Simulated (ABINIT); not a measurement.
A run of ABINIT 10.8.3 (patched build) is set up as follows.

The input run.py:

```python
import json, os
import numpy as np
from ase.units import GPa
from ase.calculators.abinit import Abinit, AbinitProfile
from ase import Atoms

atoms = Atoms(['Hf', 'Ge'],
              cell=[[3.219666, 0.0, 0.0], [0.0, 3.219666, 0.0], [0.0, 0.0, 4.1084277]],
              scaled_positions=[[0.5, 0.5, 0.0], [0.0, 0.0, 0.0]],
              pbc=True)

profile = AbinitProfile(command='abinit', pp_paths=[os.path.abspath('pseudos')])
params = dict(
    pps='pawxml', xc='PBE',
    ecut=598.6505,
    pawecutdg=1197.301,
    pawxcdev=0,
    pawovlp=30,
    kptopt=1,
    ngkpt=[8, 8, 7],
    nshiftk=1,
    shiftk=[0.0, 0.0, 0.0],
    ixc=11,
    nband=17,
    occopt=3,
    tsmear=0.05,
    nstep=100,
    tolvrs=1e-09,
    prtwf=0,
    prtden=0,
)

atoms.calc = Abinit(profile=profile, directory='run', **params)
energy = atoms.get_potential_energy()
forces = atoms.get_forces()
stress = atoms.get_stress()
print(f'energy {energy:.6f} eV')
print('forces (eV/A)')
print(np.round(forces, 5))
print('stress (GPa, Voigt, tension positive)', np.round(stress / GPa, 4))
json.dump(dict(energy=energy, forces=forces.tolist(), stress=stress.tolist(), cell=atoms.cell.tolist(), frac=atoms.get_scaled_positions(wrap=False).tolist()), open('results.json', 'w'))
```

Potentials or basis: JTH PAW PBE v2.0.

Launch:

```console
$ python run.py
```

(1) Estimate the band gap on the k mesh.

(2) Estimate the pressure.

Answers

(1) none (metal or under the smearing width).

(2) 61.0 GPa.

Caveat: the pressure on the cell as given is tens of GPa; the atomic spheres overlap.

A run of the PBE single point behind this (2 atoms in its input) took 45 s on one thread of Intel Xeon Platinum 8488C (Sapphire Rapids). The host was shared, so the time is rough.
